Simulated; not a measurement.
## C₂H₈SSn, SMILES [CH3][SnH]([CH3])[SH]: vertical energies of changing the electron count, step by step

Program: an electronic-structure code through its Python package.

Interactive session:
```pycon
>>> import dft as az
>>> params = {
...     "basis": "def2-SVPD",
...     "method": "MP2",
... }
>>> def energy_of(molecule, charge=0, unpaired=0):
...     calc = molecule.calculation().basis(gaussian=params["basis"]).correlation(params["method"])
...     if charge:
...         calc = calc.charge(charge)
...     if unpaired:
...         calc = calc.spin("collinear", total=unpaired)
...     report = calc.run(threads=1).report
...     if report["published_state_doubts"]:
...         print("  doubts:", report["published_state_doubts"])
...     return report["free_energy_ev"]
...
>>> geometry_ang = [
...     ("C", (-0.9073, 1.5677, -0.6144)),
...     ("Sn", (-0.4972, -0.303, 0.2204)),
...     ("C", (1.5694, -0.3889, 0.6432)),
...     ("S", (-0.9802, -2.0248, -1.3646)),
...     ("H", (-0.3697, 1.7457, -1.5766)),
...     ("H", (-0.6936, 2.4261, 0.0973)),
...     ("H", (-2.0129, 1.6643, -0.8527)),
...     ("H", (-1.3709, -0.5109, 1.6886)),
...     ("H", (2.1834, -0.2254, -0.2364)),
...     ("H", (1.8649, 0.4079, 1.4068)),
...     ("H", (1.8363, -1.3816, 1.1114)),
...     ("H", (-0.5452, -3.0321, -0.489)),
... ]
>>> molecule = az.Crystal.molecule()
>>> for symbol, xyz in geometry_ang:
...     molecule = molecule.atom(symbol, xyz)
...
>>> # delta-SCF style differences, no relaxation
>>> parent = energy_of(molecule, 0, 0)
>>> cation = energy_of(molecule, 1, 1)
>>> print(f"E(N)   = {parent:.5f} eV")
E(N)   = -18821.71525 eV
>>> print(f"E(N-1) = {cation:.5f} eV  (1 unpaired)")
E(N-1) = -18812.46130 eV  (1 unpaired)
>>> print(f"vertical ionisation energy {cation - parent:.3f} eV")
vertical ionisation energy 9.254 eV
>>> anion = energy_of(molecule, -1, 1)
>>> print(f"E(N+1) = {anion:.5f} eV  (1 unpaired)")
E(N+1) = -18820.55831 eV  (1 unpaired)
>>> print(f"vertical electron affinity {parent - anion:.3f} eV" + ("" if anion < parent else " (unbound in this basis)"))
vertical electron affinity -1.157 eV (unbound in this basis)
>>> print(f"fundamental gap IP - EA = {cation + anion - 2 * parent:.3f} eV")
fundamental gap IP - EA = 10.411 eV
```

At this unrelaxed geometry removing an electron costs 9.25 eV and an added one is unbound in this basis (by 1.16 eV).

Notes:
- Total energies depend on the basis set; only differences at equal settings carry meaning.
- The geometry is a force-field or estimated start, not a minimum of this method, and the basis set is short of its limit. All parts are taken at fixed geometry, without zero-point energy. At an unrelaxed start these energies can be a whole eV from those at the minimum, and a small affinity can change sign.
- def2 sets replace the cores of elements past krypton by effective core potentials.
- A negative electron affinity means that the anion is unbound here; its size hangs on the basis and tends to about zero as the basis grows, and so does its part in any gap built on it.
- It ran for 110 s on 1 thread of Arm Neoverse V2, with other jobs on the host, peak memory 0.65 GiB.
